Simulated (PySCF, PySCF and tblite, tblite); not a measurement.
# C₇H₈O₂: conformers and averaged spectra, part 2 of 4

PySCF and tblite. Atoms count from 0. The steps go on from the part before.

## Step 4: GFN2-xTB relaxation, conformer 5

What the job is given:

```
{"job": {"xc": "GFN2-xTB", "basis": "xTB", "kind": "relax"}, "charge": 0, "multiplicity": 1}
C      2.419600    -0.175600    -1.731300
C      1.240100     0.315900    -1.291300
C      0.650300     0.046800     0.030800
C      1.426700    -0.058800     1.107300
C     -0.819300     0.047000     0.219400
C     -1.653000    -0.552500    -0.659000
O     -1.252300     0.823000     1.313300
C     -2.363500     0.484600     2.025200
O     -3.082200    -0.503000     1.896000
H      2.756000     0.073300    -2.723700
H      3.032000    -0.834000    -1.138400
H      0.651500     0.937800    -1.945400
H      2.504100    -0.005600     1.069300
H      1.016900    -0.227900     2.103500
H     -2.729200    -0.503800    -0.545000
H     -1.272200    -1.114500    -1.490800
H     -2.532500     1.259400     2.788400
```

Output:

```text
step      E/eV     max force
  0    -737.48418    2.850
  1    -737.54822    3.221
  2    -737.62173    0.487
  3    -737.63188    0.517
  4    -737.64200    0.247
  5    -737.64914    0.208
  6    -737.65395    0.171
  7    -737.65902    0.160
  8    -737.66285    0.162
  9    -737.66582    0.137
 10    -737.66789    0.147
 11    -737.66951    0.130
 12    -737.67081    0.083
 13    -737.67190    0.103
 14    -737.67285    0.090
 15    -737.67360    0.069
 16    -737.67416    0.051
 17    -737.67468    0.069
 18    -737.67530    0.077
 19    -737.67611    0.073
 20    -737.67701    0.089
 21    -737.67793    0.075
 22    -737.67886    0.080
 23    -737.67982    0.090
 24    -737.68072    0.076
 25    -737.68140    0.063
 26    -737.68183    0.052
 27    -737.68216    0.054
 28    -737.68250    0.048
 29    -737.68288    0.048
 30    -737.68328    0.050
 31    -737.68374    0.054
 32    -737.68432    0.067
 33    -737.68508    0.077
 34    -737.68605    0.095
 35    -737.68717    0.092
 36    -737.68837    0.093
 37    -737.68956    0.085
 38    -737.69057    0.087
 39    -737.69132    0.099
 40    -737.69193    0.092
 41    -737.69254    0.073
 42    -737.69323    0.069
 43    -737.69389    0.064
 44    -737.69440    0.053
 45    -737.69478    0.053
 46    -737.69509    0.101
 47    -737.69550    0.059
 48    -737.69598    0.057
 49    -737.69617    0.049
 50    -737.69634    0.030
 51    -737.69634    0.030
 52    -737.69644    0.025
 53    -737.69668    0.060
 54    -737.69679    0.051
 55    -737.69698    0.051
 56    -737.69720    0.066
 57    -737.69731    0.029
 58    -737.69748    0.047
 59    -737.69763    0.053
 60    -737.69774    0.034
 61    -737.69784    0.036
 62    -737.69795    0.036
 63    -737.69808    0.046
 64    -737.69821    0.032
 65    -737.69833    0.026
 66    -737.69847    0.041
 67    -737.69859    0.052
 68    -737.69871    0.038
 69    -737.69881    0.026
 70    -737.69890    0.025
 71    -737.69899    0.032
 72    -737.69905    0.020
 73    -737.69911    0.018
 74    -737.69917    0.023
 75    -737.69924    0.036
 76    -737.69933    0.033
 77    -737.69942    0.022
 78    -737.69951    0.023
 79    -737.69961    0.029
 80    -737.69973    0.029
 81    -737.69986    0.033
 82    -737.69997    0.033
 83    -737.70006    0.025
 84    -737.70015    0.026
 85    -737.70024    0.022
 86    -737.70036    0.035
 87    -737.70052    0.040
 88    -737.70068    0.042
 89    -737.70083    0.035
 90    -737.70098    0.033
 91    -737.70118    0.042
 92    -737.70141    0.056
 93    -737.70168    0.058
 94    -737.70194    0.049
 95    -737.70219    0.046
 96    -737.70246    0.052
 97    -737.70272    0.049
 98    -737.70292    0.032
 99    -737.70308    0.030
100    -737.70322    0.043
101    -737.70335    0.044
102    -737.70345    0.029
103    -737.70351    0.020
104    -737.70355    0.024
105    -737.70360    0.029
106    -737.70365    0.024
107    -737.70368    0.016
108    -737.70371    0.016
109    -737.70374    0.020
110    -737.70376    0.017
111    -737.70378    0.009
112    -737.70379    0.013
113    -737.70380    0.019
114    -737.70382    0.021
115    -737.70384    0.012
116    -737.70386    0.011
117    -737.70388    0.014
118    -737.70389    0.014
119    -737.70390    0.012
120    -737.70391    0.008
121    -737.70392    0.008
122    -737.70392    0.017
123    -737.70394    0.011
124    -737.70395    0.019
125    -737.70397    0.010
126    -737.70400    0.017
127    -737.70405    0.032
128    -737.70412    0.042
129    -737.70421    0.040
130    -737.70429    0.025
131    -737.70438    0.025
132    -737.70446    0.030
133    -737.70456    0.034
134    -737.70465    0.037
135    -737.70473    0.029
136    -737.70478    0.029
137    -737.70486    0.024
138    -737.70495    0.050
139    -737.70503    0.047
140    -737.70512    0.029
141    -737.70521    0.031
142    -737.70533    0.031
143    -737.70542    0.041
144    -737.70550    0.044
145    -737.70557    0.021
146    -737.70567    0.028
147    -737.70571    0.017
148    -737.70575    0.009
149    -737.70577    0.010
150    -737.70579    0.012
151    -737.70581    0.015
152    -737.70583    0.012
153    -737.70585    0.009
154    -737.70586    0.008
155    -737.70587    0.009
156    -737.70588    0.009
157    -737.70589    0.008
158    -737.70590    0.005
159    -737.70590    0.005
160    -737.70590    0.005
161    -737.70591    0.005
162    -737.70591    0.005
163    -737.70592    0.006
164    -737.70592    0.005
165    -737.70592    0.003
```

Relaxing gained 0.222 eV and moved the atoms by 0.35 Å on average (rms).

GFN2-xTB relaxation, conformer 6:

What the job is given:

```
{"job": {"xc": "GFN2-xTB", "basis": "xTB", "kind": "relax"}, "charge": 0, "multiplicity": 1}
C     -1.829300    -0.849100    -1.917300
C     -1.283300    -0.226800    -0.875400
C      0.093200    -0.431400    -0.365100
C      0.634800    -1.649700    -0.394900
C      0.816000     0.663500     0.289700
C      0.900300     1.902800    -0.225300
O      1.496600     0.336100     1.462400
C      0.713100     0.462000     2.580100
O     -0.445200     0.839200     2.653900
H     -2.862800    -0.617500    -2.200900
H     -1.305700    -1.574600    -2.519900
H     -1.867800     0.507300    -0.320100
H      0.110100    -2.517100    -0.782000
H      1.634800    -1.843700     0.003400
H      1.473100     2.681200     0.287200
H      0.409500     2.176900    -1.137600
H      1.305600     0.152900     3.451800
```

Output:

```text
step      E/eV     max force
  0    -737.45816    2.487
  1    -737.55307    2.517
  2    -737.59958    0.720
  3    -737.60822    0.404
  4    -737.61288    0.153
  5    -737.61637    0.146
  6    -737.61920    0.140
  7    -737.62226    0.156
  8    -737.62518    0.127
  9    -737.62722    0.147
 10    -737.62857    0.125
 11    -737.62965    0.113
 12    -737.63059    0.089
 13    -737.63127    0.061
 14    -737.63193    0.087
 15    -737.63273    0.091
 16    -737.63357    0.074
 17    -737.63430    0.069
 18    -737.63496    0.072
 19    -737.63595    0.089
 20    -737.63752    0.132
 21    -737.63928    0.115
 22    -737.64055    0.078
 23    -737.64136    0.066
 24    -737.64215    0.073
 25    -737.64320    0.094
 26    -737.64414    0.072
 27    -737.64467    0.052
 28    -737.64499    0.045
 29    -737.64539    0.060
 30    -737.64599    0.075
 31    -737.64667    0.070
 32    -737.64725    0.055
 33    -737.64773    0.055
 34    -737.64828    0.075
 35    -737.64901    0.075
 36    -737.64989    0.073
 37    -737.65086    0.074
 38    -737.65195    0.075
 39    -737.65327    0.088
 40    -737.65471    0.080
 41    -737.65604    0.075
 42    -737.65731    0.085
 43    -737.65877    0.101
 44    -737.66031    0.253
 45    -737.66180    0.121
 46    -737.66320    0.094
 47    -737.66459    0.080
 48    -737.66543    0.089
 49    -737.66725    0.082
 50    -737.66839    0.076
 51    -737.66944    0.083
 52    -737.67055    0.089
 53    -737.67222    0.117
 54    -737.67395    0.116
 55    -737.67507    0.095
 56    -737.67521    0.146
 57    -737.67639    0.057
 58    -737.67690    0.066
 59    -737.67779    0.072
 60    -737.67818    0.069
 61    -737.67860    0.044
 62    -737.67890    0.049
 63    -737.67930    0.043
 64    -737.67963    0.053
 65    -737.68007    0.063
 66    -737.68060    0.083
 67    -737.68123    0.075
 68    -737.68183    0.059
 69    -737.68232    0.058
 70    -737.68274    0.057
 71    -737.68309    0.036
 72    -737.68309    0.036
 73    -737.68320    0.030
 74    -737.68343    0.045
 75    -737.68350    0.047
 76    -737.68360    0.041
 77    -737.68389    0.040
 78    -737.68410    0.041
 79    -737.68463    0.056
 80    -737.68509    0.064
 81    -737.68558    0.061
 82    -737.68602    0.055
 83    -737.68642    0.050
 84    -737.68673    0.042
 85    -737.68695    0.043
 86    -737.68718    0.049
 87    -737.68754    0.063
 88    -737.68800    0.084
 89    -737.68852    0.075
 90    -737.68902    0.044
 91    -737.68947    0.054
 92    -737.68991    0.068
 93    -737.69035    0.066
 94    -737.69078    0.057
 95    -737.69123    0.057
 96    -737.69169    0.064
 97    -737.69212    0.076
 98    -737.69243    0.066
 99    -737.69273    0.049
100    -737.69298    0.039
101    -737.69320    0.030
102    -737.69331    0.029
103    -737.69343    0.026
104    -737.69352    0.021
105    -737.69360    0.020
106    -737.69365    0.017
107    -737.69369    0.015
108    -737.69373    0.017
109    -737.69378    0.022
110    -737.69383    0.020
111    -737.69389    0.027
112    -737.69395    0.025
113    -737.69400    0.020
114    -737.69402    0.015
115    -737.69404    0.009
116    -737.69405    0.008
117    -737.69407    0.015
118    -737.69408    0.015
119    -737.69409    0.011
120    -737.69410    0.007
121    -737.69411    0.008
122    -737.69412    0.010
123    -737.69413    0.010
124    -737.69413    0.007
125    -737.69414    0.005
126    -737.69414    0.006
127    -737.69415    0.007
128    -737.69415    0.007
129    -737.69416    0.006
130    -737.69416    0.007
131    -737.69417    0.007
132    -737.69418    0.008
133    -737.69418    0.007
134    -737.69419    0.006
135    -737.69419    0.006
136    -737.69420    0.007
137    -737.69421    0.008
138    -737.69421    0.007
139    -737.69422    0.007
140    -737.69423    0.006
141    -737.69423    0.007
142    -737.69424    0.006
143    -737.69425    0.007
144    -737.69425    0.008
145    -737.69426    0.009
146    -737.69427    0.009
147    -737.69428    0.006
148    -737.69428    0.006
149    -737.69429    0.006
150    -737.69429    0.007
151    -737.69429    0.004
```

Relaxing gained 0.236 eV and moved the atoms by 0.42 Å on average (rms).

## Step 5: Shieldings, conformer 1: KT2/pcSseg-1 in tetrahydrofuran

What the job is given:

```
{"job": {"xc": "KT2", "basis": "pcSseg-1", "solvent": "tetrahydrofuran", "kind": "nmr", "pop": true}, "charge": 0, "multiplicity": 1}
C     -2.092921     0.625356     0.423636
C     -1.031952     1.090565    -0.224439
C      0.189070     0.333888    -0.481242
C      1.080858     0.731388    -1.391104
C      0.411670    -0.911286     0.282041
C      0.724113    -2.078087    -0.265494
O      0.243197    -0.868761     1.671052
C      0.583166     0.212662     2.354271
O      1.088356     1.213774     1.945631
H     -2.969730     1.231895     0.572365
H     -2.135128    -0.375375     0.822362
H     -1.039259     2.094279    -0.626837
H      0.931088     1.629836    -1.964359
H      1.986695     0.181008    -1.574669
H      0.882162    -2.953625     0.338353
H      0.810408    -2.177167    -1.330839
H      0.331210     0.031679     3.414755
```

Output:

```text
coarse grid: 14736 points
cycle   1  E = -428.6169700348  dE =  1.368e+00  |g| = 1.045e+00  |ddm| = 3.938e+00
cycle   2  E = -427.8875543817  dE =  7.294e-01  |g| = 2.103e+00  |ddm| = 2.224e+00
cycle   3  E = -428.7788098302  dE = -8.913e-01  |g| = 5.127e-01  |ddm| = 1.786e+00
cycle   4  E = -428.8304462130  dE = -5.164e-02  |g| = 1.477e-01  |ddm| = 4.415e-01
cycle   5  E = -428.8335302971  dE = -3.084e-03  |g| = 6.115e-02  |ddm| = 1.241e-01
cycle   6  E = -428.8343410420  dE = -8.107e-04  |g| = 1.322e-02  |ddm| = 5.578e-02
cycle   7  E = -428.8343694876  dE = -2.845e-05  |g| = 8.381e-03  |ddm| = 1.771e-02
cycle   8  E = -428.8343878983  dE = -1.841e-05  |g| = 1.668e-03  |ddm| = 8.502e-03
cycle   9  E = -428.8343884531  dE = -5.548e-07  |g| = 7.639e-04  |ddm| = 2.178e-03
final grid: 143848 points
cycle  10  E = -428.9143773984  dE = -2.913e-04  |g| = 1.450e-02  |ddm| = 7.296e-02
cycle  11  E = -428.9143192450  dE =  5.815e-05  |g| = 2.022e-02  |ddm| = 3.210e-02
cycle  12  E = -428.9144142971  dE = -9.505e-05  |g| = 7.856e-03  |ddm| = 2.483e-02
cycle  13  E = -428.9144297298  dE = -1.543e-05  |g| = 7.152e-04  |ddm| = 6.188e-03
cycle  14  E = -428.9144297540  dE = -2.428e-08  |g| = 6.806e-04  |ddm| = 1.048e-03
cycle  15  E = -428.9144298487  dE = -9.466e-08  |g| = 9.346e-05  |ddm| = 4.807e-04
cycle  16  E = -428.9144298502  dE = -1.523e-09  |g| = 4.509e-05  |ddm| = 9.877e-05
cycle  17  E = -428.9144298507  dE = -4.360e-10  |g| = 1.335e-05  |ddm| = 4.286e-05
converged SCF energy = -428.9144298507

GIAO shielding tensors (ppm)
atom      isotropic    diamagn.    paramagn.     s11        s22        s33       span
  0 C       70.987     257.566    -186.580    -23.494     70.795    165.659    189.153
  1 C       51.090     254.134    -203.043    -51.803     58.715    146.357    198.160
  2 C       40.498     262.916    -222.418    -55.555     37.710    139.338    194.892
  3 C       68.823     254.098    -185.274    -12.162     67.492    151.140    163.302
  4 C       29.704     258.803    -229.099    -70.159     59.899     99.373    169.532
  5 C       84.658     256.387    -171.728     -1.850     98.929    156.896    158.747
  6 O       68.954     402.284    -333.330    -74.686    104.777    176.771    251.457
  7 C       32.366     246.235    -213.870    -61.423     73.634     84.885    146.308
  8 O      -84.039     404.938    -488.978   -341.344   -178.264    267.489    608.833
  9 H       26.222      29.035      -2.813     24.249     25.467     28.950      4.701
 10 H       26.172      33.839      -7.667     23.304     25.284     29.927      6.623
 11 H       25.079      32.524      -7.445     23.714     24.147     27.375      3.660
 12 H       26.182      31.609      -5.427     24.033     25.112     29.401      5.368
 13 H       25.944      32.414      -6.470     23.020     25.169     29.643      6.623
 14 H       26.398      30.144      -3.746     23.760     25.027     30.405      6.645
 15 H       26.355      32.553      -6.197     23.808     25.366     29.892      6.084
 16 H       23.657      25.832      -2.175     18.978     23.493     28.502      9.524
```

Run time: 28 s. Hardware: 1 thread of Intel Xeon Platinum 8488C, shared host; peak memory 0.77 GiB.

Key values: HOMO -5.85 eV, LUMO -1.97 eV; dipole 1.83 D.

## Step 6: Single-point energy, conformer 1: PBE0/def2-SVP in tetrahydrofuran

Changed since step 5:

```diff
@@ -1,2 +1,2 @@
-{"job": {"xc": "KT2", "basis": "pcSseg-1", "solvent": "tetrahydrofuran", "kind": "nmr", "pop": true}, "charge": 0, "multiplicity": 1}
+{"job": {"xc": "PBE0", "basis": "def2-SVP", "solvent": "tetrahydrofuran", "kind": "sp"}, "charge": 0, "multiplicity": 1}
 C     -2.092921     0.625356     0.423636
```

Output:

```text
coarse grid: 14736 points
cycle   1  E = -420.9179754097  dE =  1.469e+00  |g| = 8.661e-01  |ddm| = 4.549e+00
cycle   2  E = -420.6388915839  dE =  2.791e-01  |g| = 1.481e+00  |ddm| = 1.768e+00
cycle   3  E = -421.0600258799  dE = -4.211e-01  |g| = 2.317e-01  |ddm| = 1.224e+00
cycle   4  E = -421.0700353730  dE = -1.001e-02  |g| = 7.271e-02  |ddm| = 2.289e-01
cycle   5  E = -421.0709029338  dE = -8.676e-04  |g| = 1.992e-02  |ddm| = 6.063e-02
cycle   6  E = -421.0709960969  dE = -9.316e-05  |g| = 3.666e-03  |ddm| = 2.234e-02
cycle   7  E = -421.0709987488  dE = -2.652e-06  |g| = 1.575e-03  |ddm| = 5.048e-03
final grid: 143848 points
cycle   8  E = -421.1457920057  dE = -2.865e-05  |g| = 1.215e-02  |ddm| = 3.955e-02
cycle   9  E = -421.1457616141  dE =  3.039e-05  |g| = 1.769e-02  |ddm| = 2.503e-02
cycle  10  E = -421.1458230149  dE = -6.140e-05  |g| = 1.953e-03  |ddm| = 1.436e-02
cycle  11  E = -421.1458238125  dE = -7.976e-07  |g| = 4.906e-04  |ddm| = 1.763e-03
cycle  12  E = -421.1458238577  dE = -4.521e-08  |g| = 1.058e-04  |ddm| = 4.544e-04
cycle  13  E = -421.1458238600  dE = -2.235e-09  |g| = 2.667e-05  |ddm| = 1.131e-04
cycle  14  E = -421.1458238601  dE = -1.459e-10  |g| = 1.078e-05  |ddm| = 3.666e-05
converged SCF energy = -421.1458238601
```

Wall time 12 s (1 thread of Intel Xeon Platinum 8488C, shared host); peak memory 0.65 GiB.

Key values: HOMO -6.79 eV, LUMO -0.95 eV; dipole 1.80 D.

## Step 7: Shieldings, conformer 2: KT2/pcSseg-1 in tetrahydrofuran

What the job is given:

```
{"job": {"xc": "KT2", "basis": "pcSseg-1", "solvent": "tetrahydrofuran", "kind": "nmr", "pop": false}, "charge": 0, "multiplicity": 1}
C     -0.843771    -2.251004    -0.479130
C     -1.472010    -1.085855    -0.389688
C     -0.861695     0.191313    -0.031505
C     -1.457335     1.344187    -0.350534
C      0.431730     0.203972     0.684582
C      0.745319    -0.619722     1.676999
O      1.272601     1.204589     0.190203
C      2.247319     1.758039     0.891534
O      2.579738     1.542469     2.017847
H     -1.362562    -3.143777    -0.783594
H      0.206622    -2.355038    -0.266776
H     -2.521135    -1.022652    -0.648295
H     -2.402425     1.363623    -0.865432
H     -1.017173     2.296594    -0.111772
H      1.683051    -0.570993     2.198193
H      0.032733    -1.354426     2.004415
H      2.731996     2.510712     0.241856
```

Output:

```text
coarse grid: 14736 points
cycle   1  E = -428.6181002630  dE =  1.364e+00  |g| = 1.038e+00  |ddm| = 3.933e+00
cycle   2  E = -427.9091498489  dE =  7.090e-01  |g| = 2.078e+00  |ddm| = 2.124e+00
cycle   3  E = -428.7795501166  dE = -8.704e-01  |g| = 5.041e-01  |ddm| = 1.702e+00
cycle   4  E = -428.8296782149  dE = -5.013e-02  |g| = 1.451e-01  |ddm| = 4.316e-01
cycle   5  E = -428.8326222893  dE = -2.944e-03  |g| = 6.126e-02  |ddm| = 1.142e-01
cycle   6  E = -428.8334014398  dE = -7.792e-04  |g| = 1.609e-02  |ddm| = 5.338e-02
cycle   7  E = -428.8334564686  dE = -5.503e-05  |g| = 7.908e-03  |ddm| = 2.036e-02
cycle   8  E = -428.8334730878  dE = -1.662e-05  |g| = 1.591e-03  |ddm| = 8.024e-03
cycle   9  E = -428.8334735695  dE = -4.816e-07  |g| = 8.549e-04  |ddm| = 2.219e-03
final grid: 143848 points
cycle  10  E = -428.9131521130  dE = -2.959e-04  |g| = 1.367e-02  |ddm| = 7.327e-02
cycle  11  E = -428.9131163626  dE =  3.575e-05  |g| = 1.763e-02  |ddm| = 2.824e-02
cycle  12  E = -428.9131862554  dE = -6.989e-05  |g| = 7.450e-03  |ddm| = 2.038e-02
cycle  13  E = -428.9131986856  dE = -1.243e-05  |g| = 6.998e-04  |ddm| = 5.389e-03
cycle  14  E = -428.9131987225  dE = -3.688e-08  |g| = 5.942e-04  |ddm| = 1.019e-03
cycle  15  E = -428.9131988047  dE = -8.218e-08  |g| = 7.840e-05  |ddm| = 4.529e-04
cycle  16  E = -428.9131988058  dE = -1.067e-09  |g| = 4.204e-05  |ddm| = 9.472e-05
cycle  17  E = -428.9131988062  dE = -4.367e-10  |g| = 1.312e-05  |ddm| = 4.465e-05
converged SCF energy = -428.9131988062

GIAO shielding tensors (ppm)
atom      isotropic    diamagn.    paramagn.     s11        s22        s33       span
  0 C       68.485     258.681    -190.197    -29.978     65.965    169.467    199.445
  1 C       49.951     253.027    -203.076    -52.009     57.761    144.102    196.111
  2 C       43.928     259.915    -215.988    -50.824     43.965    138.642    189.467
  3 C       71.179     252.467    -181.287    -15.778     67.418    161.898    177.676
  4 C       36.184     257.826    -221.643    -57.685     68.214     98.021    155.706
  5 C       80.699     258.996    -178.297     -9.077     86.871    164.302    173.378
  6 O       73.758     404.460    -330.703    -84.181    107.832    197.622    281.803
  7 C       29.791     244.439    -214.649    -63.731     70.118     82.984    146.716
  8 O      -74.146     402.978    -477.124   -353.858   -151.599    283.020    636.878
  9 H       26.004      28.436      -2.432     24.054     25.437     28.520      4.465
 10 H       25.643      34.478      -8.835     22.736     24.760     29.434      6.698
 11 H       24.927      31.153      -6.226     23.399     23.769     27.614      4.214
 12 H       26.068      30.705      -4.637     23.889     25.293     29.021      5.132
 13 H       26.069      32.026      -5.957     23.111     24.929     30.167      7.057
 14 H       25.262      32.517      -7.255     21.130     25.686     28.968      7.838
 15 H       26.027      33.528      -7.501     22.598     25.846     29.636      7.038
 16 H       23.160      25.832      -2.672     18.215     23.624     27.642      9.427
```

Run time: 25 s. Hardware: 1 thread of Intel Xeon Platinum 8488C, shared host; peak memory 0.79 GiB.

Key values: HOMO -5.72 eV, LUMO -2.06 eV; dipole 2.36 D.

## Step 8: Single-point energy, conformer 2: PBE0/def2-SVP in tetrahydrofuran

Changed since step 7:

```diff
@@ -1,2 +1,2 @@
-{"job": {"xc": "KT2", "basis": "pcSseg-1", "solvent": "tetrahydrofuran", "kind": "nmr", "pop": false}, "charge": 0, "multiplicity": 1}
+{"job": {"xc": "PBE0", "basis": "def2-SVP", "solvent": "tetrahydrofuran", "kind": "sp"}, "charge": 0, "multiplicity": 1}
 C     -0.843771    -2.251004    -0.479130
```

Output:

```text
coarse grid: 14736 points
cycle   1  E = -420.9205052227  dE =  1.463e+00  |g| = 8.559e-01  |ddm| = 4.546e+00
cycle   2  E = -420.6521819863  dE =  2.683e-01  |g| = 1.455e+00  |ddm| = 1.690e+00
cycle   3  E = -421.0600653655  dE = -4.079e-01  |g| = 2.295e-01  |ddm| = 1.174e+00
cycle   4  E = -421.0698927535  dE = -9.827e-03  |g| = 7.093e-02  |ddm| = 2.216e-01
cycle   5  E = -421.0707121328  dE = -8.194e-04  |g| = 1.997e-02  |ddm| = 5.711e-02
cycle   6  E = -421.0708018526  dE = -8.972e-05  |g| = 4.317e-03  |ddm| = 2.086e-02
cycle   7  E = -421.0708056507  dE = -3.798e-06  |g| = 1.884e-03  |ddm| = 5.567e-03
final grid: 143848 points
cycle   8  E = -421.1454066853  dE = -3.022e-05  |g| = 1.196e-02  |ddm| = 4.409e-02
cycle   9  E = -421.1453765914  dE =  3.009e-05  |g| = 1.746e-02  |ddm| = 2.333e-02
cycle  10  E = -421.1454365834  dE = -5.999e-05  |g| = 1.734e-03  |ddm| = 1.351e-02
cycle  11  E = -421.1454372470  dE = -6.635e-07  |g| = 4.112e-04  |ddm| = 1.627e-03
cycle  12  E = -421.1454372758  dE = -2.884e-08  |g| = 1.344e-04  |ddm| = 4.052e-04
cycle  13  E = -421.1454372792  dE = -3.408e-09  |g| = 4.084e-05  |ddm| = 1.513e-04
cycle  14  E = -421.1454372796  dE = -3.691e-10  |g| = 1.297e-05  |ddm| = 4.766e-05
converged SCF energy = -421.1454372796
```

Run time: 12 s. Hardware: 1 thread of Intel Xeon Platinum 8488C, shared host; peak memory 0.67 GiB.

This run: HOMO -6.64 eV, LUMO -1.05 eV; dipole 2.30 D.

(Part 2 of 4 ends here.)
